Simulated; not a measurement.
# ThSb (antiNiAs): from the first guess to the electronic structure, part 2 of 2

What volume does ThSb (antiNiAs) take, and is it a metal or an insulator at this level? The pressure is brought towards zero step by step, and the electronic structure follows. This structure was made by substitution into a known type, so it needn't be the compound's stable form.

DFT PBE, scalar-relativistic, plane waves, PAW.

### Step 6. Next volume: 32.196 Å³/atom, shape and atoms relaxed (PBE, 4×4×4 mesh)

Contents of input.yaml:

```yaml
crystal:
  lattice:
    - [4.3765838956, 0.0, 0.0]
    - [-2.1882919478, 3.7902328354, 0.0]
    - [0.0, 0.0, 7.763625068]
  atoms:
    - { symbol: Th, position: [0.3333333333, 0.6666666667, 0.25] }
    - { symbol: Th, position: [0.6666666667, 0.3333333333, 0.75] }
    - { symbol: Sb, position: [0.0, 0.0, 0.0] }
    - { symbol: Sb, position: [0.0, 0.0, 0.5] }
basis:
  ecutwfc: 420
  ecutrho_ratio: 4
kpoints:
  mp_grid: { grid: [4, 4, 4] }
hamiltonian:
  xc: pbe
scf:
  occupations: { method: gaussian, width: 0.05 }
output:
  forces: true
  stress: true
  eigenvalues: true
relax:
  f_tol: 0.01
  max_steps: 40
  cell: { stress_tol: 0.1, fix: [volume] }
```

Log, cut to the lines that bear on the results:

```text
Warning: RAYON_NUM_THREADS=2 ignored (pool sized by the plan → 2); use --threads N
[...]
Pseudopotentials: kind: paw
Pseudopotential: Th, paw, valence charge 12, recommended cutoff 420 eV (normal), Th.paw
Pseudopotential: Sb, paw, valence charge 15, recommended cutoff 420 eV (normal), Sb.paw
Functional definition: PBE
[...]
Crystal: 4 atoms, lattice volume = 128.785 Å³
[...]
  cell:  # Å, volume = 128.7851 Å³
    - [4.365862988134515, 0.0, -1.9886417542964087e-19]
    - [-2.1829314940672573, 3.7809482571667283, 9.943208771481981e-20]
    - [-3.5276529236455593e-19, -1.2830351952831837e-33, 7.8018009341497345]
  atoms:
    - { symbol: Th, position: [0.3333333333333334, 0.666666666666667, 0.25] }
    - { symbol: Th, position: [0.6666666666666669, 0.3333333333333334, 0.75] }
    - { symbol: Sb, position: [2.638446645163987e-34, 6.563342199643711e-35, -5.168145055516406e-37] }
    - { symbol: Sb, position: [2.7685242950566515e-34, 6.986783631878787e-35, 0.5] }
```

Run time: 8.7 s. Hardware: 2 threads of an x86-64 CPU, shared host; peak memory 0.46 GiB.

Relaxation path:

| step | energy from step 1 (meV/atom) | largest force component (eV/Å) | pressure (GPa) | volume (Å³/atom) |
| --- | --- | --- | --- | --- |
| 1 | 0.0 | 0.000 | 0.00 | 32.196 |
| 2 | -0.1 | 0.000 | -0.04 | 32.196 |
| 3 | -0.1 | 0.000 | -0.04 | 32.196 |

Step 1 is the start. Step 3 repeats the geometry before it on a plane-wave basis chosen anew for the final cell, which leaves the energy as it was.

In short: volume 32.196 Å³/atom, pressure -0.04 GPa, no gap.

### Step 7. The same volume on a finer mesh, shape and atoms relaxed

Changes to input.yaml since step 6:

```diff
@@ -2,5 +2,5 @@
   lattice:
-    - [4.3765838956, 0.0, 0.0]
-    - [-2.1882919478, 3.7902328354, 0.0]
-    - [0.0, 0.0, 7.763625068]
+    - [4.3658629881, 0.0, 0.0]
+    - [-2.1829314941, 3.7809482572, 0.0]
+    - [0.0, 0.0, 7.8018009341]
   atoms:
@@ -14,3 +14,3 @@
 kpoints:
-  mp_grid: { grid: [4, 4, 4] }
+  mp_grid: { grid: [10, 10, 6] }
 hamiltonian:
```

Log, cut to the lines that bear on the results:

```text
Warning: RAYON_NUM_THREADS=2 ignored (pool sized by the plan → 2); use --threads N
[...]
[... 4 set-up lines as earlier in the session ...]
[...]
Crystal: 4 atoms, lattice volume = 128.785 Å³
[...]
  F+E_penalty+E_count = -39439.71617123 eV   max|allowed force component| = 9.483e-17 eV/Å   (the final SCF, on the basis selected at the relaxed cell)
  cell:  # Å, volume = 128.7851 Å³
    - [4.365862988136466, 2.8867485672168735e-11, 0.0]
    - [-2.182931494093233, 3.7809482571539856, 0.0]
    - [0.0, 0.0, 7.8018009341]
  atoms:
    - { symbol: Th, position: [0.33333333333333337, 0.6666666666666667, 0.25] }
    - { symbol: Th, position: [0.6666666666666667, 0.3333333333333333, 0.75] }
    - { symbol: Sb, position: [0.0, 0.0, 0.0] }
    - { symbol: Sb, position: [0.0, 0.0, 0.5] }
```

Wall time 25 s (2 threads of an x86-64 CPU, shared host); peak memory 0.57 GiB.

How the relaxation went:

| step | energy from step 1 (meV/atom) | largest force component (eV/Å) | pressure (GPa) | volume (Å³/atom) |
| --- | --- | --- | --- | --- |
| 1 | 0.0 | 0.000 | -0.07 | 32.196 |
| 2 | 0.0 | 0.000 | -0.07 | 32.196 |

Step 1 is the start. Step 2 repeats the geometry before it on a plane-wave basis chosen anew for the final cell, which leaves the energy as it was. The run keeps the 24 symmetry operations that it found, so it can't reach a distortion that breaks them.

This gives: volume 32.196 Å³/atom, pressure -0.07 GPa, metallic.

### Step 8. Next volume: 32.067 Å³/atom, shape and atoms relaxed

Changes to input.yaml since step 7:

```diff
@@ -2,5 +2,5 @@
   lattice:
-    - [4.3658629881, 0.0, 0.0]
-    - [-2.1829314941, 3.7809482572, 0.0]
-    - [0.0, 0.0, 7.8018009341]
+    - [4.3600340587, 0.0, 0.0]
+    - [-2.1800170294, 3.7759002561, 0.0]
+    - [0.0, 0.0, 7.7913846321]
   atoms:
```

Log, cut to the lines that bear on the results:

```text
Warning: RAYON_NUM_THREADS=2 ignored (pool sized by the plan → 2); use --threads N
[...]
[... 4 set-up lines as earlier in the session ...]
[...]
Crystal: 4 atoms, lattice volume = 128.270 Å³
[...]
  cell:  # Å, volume = 128.2700 Å³
    - [4.360034058642512, 2.886750204810416e-11, 0.0]
    - [-2.180017029346256, 3.7759002561353525, 0.0]
    - [0.0, 0.0, 7.7913846321]
  atoms:
    - { symbol: Th, position: [0.33333333333333326, 0.6666666666666666, 0.24999999999999997] }
    - { symbol: Th, position: [0.6666666666666667, 0.33333333333333326, 0.75] }
    - { symbol: Sb, position: [0.0, 0.0, 0.0] }
    - { symbol: Sb, position: [0.0, 0.0, 0.49999999999999994] }
```

Wall time 24 s (2 threads of an x86-64 CPU, shared host); peak memory 0.56 GiB.

Step by step:

| step | energy from step 1 (meV/atom) | largest force component (eV/Å) | pressure (GPa) | volume (Å³/atom) |
| --- | --- | --- | --- | --- |
| 1 | 0.0 | 0.000 | 0.25 | 32.067 |
| 2 | 0.0 | 0.000 | 0.25 | 32.067 |

Step 1 is the start. Step 2 repeats the geometry before it on a plane-wave basis chosen anew for the final cell, which leaves the energy as it was. The run keeps the 24 symmetry operations that it found, so it can't reach a distortion that breaks them.

Result: volume 32.067 Å³/atom, pressure 0.25 GPa, a metal on this mesh.

### Step 9. Stepping to 32.168 Å³/atom, shape and atoms relaxed

Changes to input.yaml since step 8:

```diff
@@ -2,5 +2,5 @@
   lattice:
-    - [4.3600340587, 0.0, 0.0]
-    - [-2.1800170294, 3.7759002561, 0.0]
-    - [0.0, 0.0, 7.7913846321]
+    - [4.3645989156, 0.0, 0.0]
+    - [-2.1822994578, 3.7798535382, 0.0]
+    - [0.0, 0.0, 7.7995420354]
   atoms:
```

Log, cut to the lines that bear on the results:

```text
Warning: RAYON_NUM_THREADS=2 ignored (pool sized by the plan → 2); use --threads N
[...]
[... 4 set-up lines as earlier in the session ...]
[...]
Crystal: 4 atoms, lattice volume = 128.673 Å³
[...]
  cell:  # Å, volume = 128.6733 Å³
    - [4.36459891557713, 0.0, 0.0]
    - [-2.182299457788565, 3.7798535382198066, 0.0]
    - [0.0, 0.0, 7.7995420354]
  atoms:
    - { symbol: Th, position: [0.3333333333333333, 0.6666666666666667, 0.24999999999999997] }
    - { symbol: Th, position: [0.6666666666666667, 0.3333333333333333, 0.7499999999999999] }
    - { symbol: Sb, position: [0.0, 0.0, 0.0] }
    - { symbol: Sb, position: [0.0, 0.0, 0.49999999999999994] }
```

Wall time 24 s (2 threads of an x86-64 CPU, shared host); peak memory 0.56 GiB.

The steps of the relaxation:

| step | energy from step 1 (meV/atom) | largest force component (eV/Å) | pressure (GPa) | volume (Å³/atom) |
| --- | --- | --- | --- | --- |
| 1 | 0.0 | 0.000 | 0.00 | 32.168 |
| 2 | 0.0 | 0.000 | 0.00 | 32.168 |

Step 1 is the start. Step 2 repeats the geometry before it on a plane-wave basis chosen anew for the final cell, which leaves the energy as it was. The run keeps the 24 symmetry operations that it found, so it can't reach a distortion that breaks them.

Read off: volume 32.168 Å³/atom, pressure 0.00 GPa, metallic.

### Step 10. The way to zero pressure

| step | level | mesh | relaxed | volume (Å³/atom) | pressure (GPa) |
| --- | --- | --- | --- | --- | --- |
| 2 | PBE | 4×4×4 | nothing | 35.708 | -6.43 |
| 3 | PBE | 4×4×4 | shape, atoms | 35.708 | -6.39 |
| 4 | PBE | 4×4×4 | shape, atoms | 34.188 | -4.11 |
| 5 | PBE | 4×4×4 | shape, atoms | 32.478 | -0.67 |
| 6 | PBE | 4×4×4 | shape, atoms | 32.196 | -0.04 |
| 7 | PBE | 10×10×6 | shape, atoms | 32.196 | -0.07 |
| 8 | PBE | 10×10×6 | shape, atoms | 32.067 | 0.25 |
| 9 | PBE | 10×10×6 | shape, atoms | 32.168 | 0.00 |

How the cell compares, before and after:

| cell as typed | before | after | change |
| --- | --- | --- | --- |
| a (Å) | 4.909 | 4.365 | -11.1 % |
| b (Å) | 4.909 | 4.365 | -11.1 % |
| c (Å) | 6.843 | 7.800 | +14.0 % |
| volume (Å³/atom) | 35.708 | 32.168 | -9.9 % |
| shortest distance (Å) | 3.311 | 3.186 | -3.8 % |
| space group | P6_3/mmc | P6_3/mmc | same |

### Step 11. The electronic structure

Changes to input.yaml since step 9:

```diff
@@ -15,2 +15,8 @@
   mp_grid: { grid: [10, 10, 6] }
+  band_path:
+    path:
+      - [[0.0, 0.0, 0.0], [0.5, 0.0, 0.0], [0.33333333, 0.33333333, 0.0], [0.0, 0.0, 0.0], [0.0, 0.0, 0.5], [0.5, 0.0, 0.5], [0.33333333, 0.33333333, 0.5], [0.0, 0.0, 0.5]]
+      - [[0.5, 0.0, 0.5], [0.5, 0.0, 0.0]]
+      - [[0.33333333, 0.33333333, 0.5], [0.33333333, 0.33333333, 0.0]]
+    npoints: 14
 hamiltonian:
@@ -19,2 +25,3 @@
   occupations: { method: gaussian, width: 0.05 }
+  n_extra_bands: 19
 output:
@@ -23,5 +30,5 @@
   eigenvalues: true
-relax:
-  f_tol: 0.01
-  max_steps: 40
-  cell: { stress_tol: 0.1, fix: [volume] }
+  populations: true
+  hubbard: { sites: [{ species: Th, l: f }] }
+  dos: { projected: true, de: 0.02, nscf_kmesh: { grid: [15, 15, 9] } }
+  bader: true
```

Log:

```text
Warning: RAYON_NUM_THREADS=2 ignored (pool sized by the plan → 2); use --threads N
Th: projections on atomic orbitals take those of the free atom [Xe 4f14 5d10] 5f0 6s2 6p6 6d2 7s2, of charge +0.00 (hamiltonian.pseudopotentials.projection_atoms); the dataset's partial waves leave at most 9.8e-5 of an orbital's norm unspanned inside its sphere
scf.n_extra_bands = 19 over 27 filled bands (N_el = 54.0): the run solves 46 bands
[... 9 set-up lines as earlier in the session ...]
Crystal: 4 atoms, lattice volume = 128.673 Å³
Basis set: ecut = 420 eV, 2517 PW (Γ), exchange–correlation on 60×60×108 points (8 copies of the dense FFT grid, shifted against one another)
Bands: 46, of which v1, the nominal top of the filled ones, is band 27 counted from 1 (26 counted from 0)
[... 1 set-up line as earlier in the session ...]
Space group: P63/mmc (ITA 194), of the structure as read, at distance tolerance 5.0e-5 Å
k-points: 56 of 600
[... 8 set-up lines as earlier in the session ...]
SCF iter   1: F=—  HF=-39439.713994 eV  |F-HF|=—  |Δ(HF+E_count)|=         —  Δρ=4.84e-3  dr2=1.42e-2  ethr=1.77e-3  ⟨swp⟩=6.0  Hψ=10306  notcnv=0  defer=16
preconditioner: auto → Kerker (q_TF=auto, 2.361 Å⁻¹)  [metal: Δε(μ)=0.032 eV  Ē_g=5.641 eV  σ=0.050 eV  W_gap=0.34  n_scr=34 (ndim 8)  ℏωp=13.9 eV  f_vac=0.000  D(μ)=2.29/eV (n_scr^D=10)]
SCF iter   2: F=—  HF=-39439.714395 eV  |F-HF|=—  |Δ(HF+E_count)|=   4.00e-4  Δρ=2.81e-3  dr2=5.60e-3  ethr=2.64e-5  ⟨swp⟩=2.9  Hψ=4710  notcnv=0  defer=84
SCF iter   3: F=—  HF=-39439.716344 eV  |F-HF|=—  |Δ(HF+E_count)|=   1.95e-3  Δρ=5.33e-4  dr2=4.10e-4  ethr=1.04e-5  ⟨swp⟩=2.0  Hψ=2324  notcnv=0  defer=84
SCF iter   4: F=—  HF=-39439.716220 eV  |F-HF|=—  |Δ(HF+E_count)|=   1.23e-4  Δρ=2.21e-4  dr2=9.94e-5  ethr=7.59e-7  ⟨swp⟩=2.0  Hψ=3157  notcnv=0  defer=84
SCF iter   5: F=—  HF=-39439.716195 eV  |F-HF|=—  |Δ(HF+E_count)|=   2.57e-5  Δρ=8.69e-5  dr2=7.25e-6  ethr=1.84e-7  ⟨swp⟩=2.0  Hψ=3220  notcnv=0  defer=84
SCF iter   6: F=—  HF=-39439.716194 eV  |F-HF|=—  |Δ(HF+E_count)|=   1.71e-7  Δρ=1.82e-5  dr2=3.17e-7  ethr=1.34e-8  ⟨swp⟩=2.0  Hψ=3247  notcnv=0  defer=102
SCF iter   7: F=-39439.716194 eV  HF=-39439.716194 eV  |F-HF|=4.98e-9  |Δ(HF+E_count)|=   5.82e-8  Δρ=2.41e-6  dr2=7.52e-9  ethr=1.85e-10  ⟨swp⟩=10.0  Hψ=12456  notcnv=0
SCF 1 converged in 7 iterations: F = -39439.716194 eV  dr2 = 7.52e-9
NSCF: frozen V_eff on 129 k-points
NSCF: frozen V_eff on 135 k-points
SCF converged after 7 iterations
Free energy (F): -39439.716194 eV
Harris-Foulkes:  -39439.716194 eV  (|F-HF|=4.98e-9)
Internal energy: -39439.713364 eV  (E = F + TS)
E sigma→0 (E₀):  -39439.714779 eV
Entropy (-TS):   -0.002830 eV (-0.707 meV/atom)
Fermi energy:    12.619210 eV
--- Per-component energies (eV) ---
  E_band       = -336.683090
  E_kinetic    = 864.211281
  E_local      = -4072.518620  (includes V_loc(G=0)·N_el)
  E_nonlocal   = 1044.611152
  E_hartree    = 1731.661737
  E_xc         = -1053.893351
  E_vxc        = -546.979932  (∫ρ·V_xc dr)
  E_paw        = -33252.144049  (= ΣΔE_a)
  E_vpaw       = -1089.332233  (= ΣTr[D̂ρ^β])
  E_aug_tail   = -0.000004  (compensation charges beyond the density's cutoff)
  E_ewald      = -4701.641510
  E_smearing   = -0.002830  (= −TS)
  E_closure    = 0.000000  (closes the sum)
  Σ components = -39439.716194   (vs F -39439.716194, Δ=0.00e0)
--- Forces (eV/Å), atoms counted from 1 ---
  atom   1  Th    -0.00000000    -0.00000000     0.00000000
  atom   2  Th    -0.00000000     0.00000000     0.00000000
  atom   3  Sb     0.00000000     0.00000000     0.00000000
  atom   4  Sb     0.00000000     0.00000000     0.00000000
  max |Σ_I F_I| component: 1.39e-17 eV/Å
--- Stress (GPa, compression-positive) ---
       -0.024436       0.000000       0.000000
        0.000000      -0.024436       0.000000
        0.000000       0.000000       0.048873
  P = ⅓ Tr σ = 0.0000 GPa (0.000 kbar)
--- Band table (eV; the first three rows and the last of 56) ---
  k-point 0: bands = ["-27.5842", "-27.5762", "-15.9154", "-15.9154", "-15.9075", "-15.9075", "-15.8863", "-15.8696", "-15.8640", "-15.8640", "-15.8623", "-15.8623", "-5.8270", "-5.4434", "-5.3299", "-5.3299", "-5.3213", "-5.3213", "2.2186", "4.2081", "7.5060", "10.5398", "10.5398", "11.0125", "11.0125", "12.0213", "12.0369", "12.9584", "12.9584", "13.0735", "13.1931", "13.5103", "13.5103", "14.0878", "14.0878", "14.1422", "14.1422", "14.2504", "14.4198", "14.4198", "14.5905", "14.6070", "14.8069", "14.8069", "15.4543", "15.6122"]
  k-point 1: bands = ["-27.5836", "-27.5767", "-15.9148", "-15.9148", "-15.9080", "-15.9080", "-15.8852", "-15.8707", "-15.8639", "-15.8639", "-15.8624", "-15.8624", "-5.8033", "-5.4714", "-5.3293", "-5.3293", "-5.3219", "-5.3219", "2.3184", "4.0026", "7.7836", "10.5520", "10.5520", "10.9499", "10.9499", "11.2218", "12.5676", "13.0733", "13.0733", "13.2231", "13.2330", "13.5735", "13.5735", "14.0532", "14.0532", "14.1289", "14.1289", "14.1801", "14.4429", "14.4429", "14.5916", "14.6059", "14.7935", "14.7935", "15.3002", "15.3686"]
  k-point 2: bands = ["-27.5822", "-27.5782", "-15.9134", "-15.9134", "-15.9094", "-15.9094", "-15.8822", "-15.8738", "-15.8636", "-15.8636", "-15.8627", "-15.8627", "-5.7373", "-5.5460", "-5.3277", "-5.3277", "-5.3235", "-5.3235", "2.6035", "3.5400", "8.4644", "10.2876", "10.5960", "10.5960", "10.8144", "10.8144", "12.9131", "13.2724", "13.3410", "13.3410", "13.5079", "13.6945", "13.6945", "13.9616", "13.9725", "13.9725", "14.0842", "14.0842", "14.5148", "14.5148", "14.5946", "14.6028", "14.7395", "14.7395", "15.0617", "15.1036"]
  k-point 55: bands = ["-27.5679", "-27.5679", "-15.9144", "-15.9144", "-15.9063", "-15.9063", "-15.8755", "-15.8755", "-15.8619", "-15.8619", "-15.8608", "-15.8608", "-5.6766", "-5.6766", "-5.5933", "-5.5933", "-5.4291", "-5.4291", "3.6750", "3.6750", "8.6515", "8.6515", "9.9957", "9.9957", "10.6570", "10.6570", "12.9471", "12.9471", "13.4944", "13.4944", "13.9664", "13.9664", "14.0777", "14.0777", "14.2683", "14.2683", "14.3793", "14.3793", "14.5274", "14.5274", "15.0351", "15.0351", "15.3372", "15.3372", "15.6955", "15.6955"]
--- Löwdin populations: 4 sites ---
  site symbol       q [e]
     0     Th     11.9091
     1     Th     11.9091
     2     Sb     15.0263
     3     Sb     15.0263
  spilling = 0.002390 (of n_electrons = 54.000000)
--- Bader charges: 4 sites ---
  site symbol  charge [e]  shift [e]
     0     Th      1.4847     0.0000
     1     Th      1.4847     0.0000
     2     Sb     -1.4847     0.0000
     3     Sb     -1.4847     0.0000
  estimated error of the sums over rays = 6.4e-4 e
--- Occupation matrices: 2 shells (Löwdin-built; ε = 2.00e-2, provisional) ---
  Th0 f_5F: site group D3h (-6m2)
  Th0 f_5F -      Tr n = 0.2622  λ = 0.027 0.029 0.031 0.031 0.036 0.054 0.054  [7× z3 0.14 E''(0.29)]
  Th1 f_5F: site group D3h (-6m2)
  Th1 f_5F -      Tr n = 0.2622  λ = 0.027 0.029 0.031 0.031 0.036 0.054 0.054  [7× z3 0.14 E''(0.29)]
  Tr n, λ and their labels are of the run-group-symmetrised matrices; stabiliser: 48 of 48 elements of G0×{1,Θ} (closed), max defect 8.2e-17 at τ = 4.2e-3
```

Wall time 62 s (2 threads of an x86-64 CPU, shared host); peak memory 0.77 GiB.

Read off: volume 32.168 Å³/atom, pressure 0.00 GPa, metallic.

Levels next to the Fermi level at the named points, in eV from the Fermi level:

| point | filled | empty |
| --- | --- | --- |
| Γ | -1.61 -0.60 -0.58 | 0.34 0.34 0.45 |
| M | -1.25 -1.22 -0.90 | 0.52 1.03 1.04 |
| K | -2.98 -2.98 -1.57 | 0.18 0.18 0.76 |
| A | -1.94 -1.94 -1.94 | 0.57 0.57 0.99 |
| L | -2.06 -0.06 -0.06 | 1.26 1.26 1.27 |
| H | -2.60 -1.95 -1.95 | 0.47 0.47 0.73 |

Bands that cross the Fermi level on the path (counted from 0), with the number of crossings: 26: 7, 27: 9.

States per cell in windows of 1 eV (zero at the Fermi level), total and by projection:

| from | to | total | Th 5f | Th 6d | Sb 5p |
| --- | --- | --- | --- | --- | --- |
| -7 | -6 | 0.00 | 0.00 | 0.00 | 0.00 |
| -6 | -5 | 0.00 | 0.00 | 0.00 | 0.00 |
| -5 | -4 | 0.86 | 0.02 | 0.20 | 0.43 |
| -4 | -3 | 2.98 | 0.07 | 0.79 | 1.60 |
| -3 | -2 | 4.55 | 0.17 | 1.74 | 2.41 |
| -2 | -1 | 3.54 | 0.35 | 1.11 | 1.93 |
| -1 | 0 | 1.89 | 0.34 | 1.16 | 0.28 |
| 0 | 1 | 4.08 | 1.91 | 1.72 | 0.17 |
| 1 | 2 | 20.33 | 17.99 | 1.80 | 0.12 |

Below -7 eV the file holds 3.9 more states, down to its end at -10 eV.

### Step 12. What came out

The summary covers parts 1 to 2. Changes of volume or cell count from the first structure of part 1.

| quantity | value |
| --- | --- |
| space group | P6_3/mmc (No. 194) |
| conventional cell | a = 4.365 Å, b = 4.365 Å, c = 7.800 Å, α = 90.00°, β = 90.00°, γ = 120.00° |
| volume | 32.168 Å³/atom |
| pressure | 0.00 GPa |
| gap | none (metal) |
| states at the Fermi level | 2.6 per eV per cell |
| Bader charges | Th +1.48; Sb -1.48 e |

What this shows: From the first run shown, the volume went from 35.71 to 32.17 Å³/atom (-9.9 %) in 8 runs, where the pressure is zero within 0.01 GPa. Relaxing shape and atoms at fixed volume gained 157 meV/atom in step 3. The shape changed strongly (edges by -11, -11, +14 %), so the end may no longer be the structure type named at the start. Bands cross the Fermi level, so it is a metal at this level; the largest share of the states at the Fermi level is Th 6d (60 % of the projected weight, then Th 5f with 28 %). Th gives up the most charge, +1.48 e by Bader's partition. Spin–orbit coupling is left out, though the cell holds Th; in elements this heavy it can shift levels and gaps by tenths of an eV.
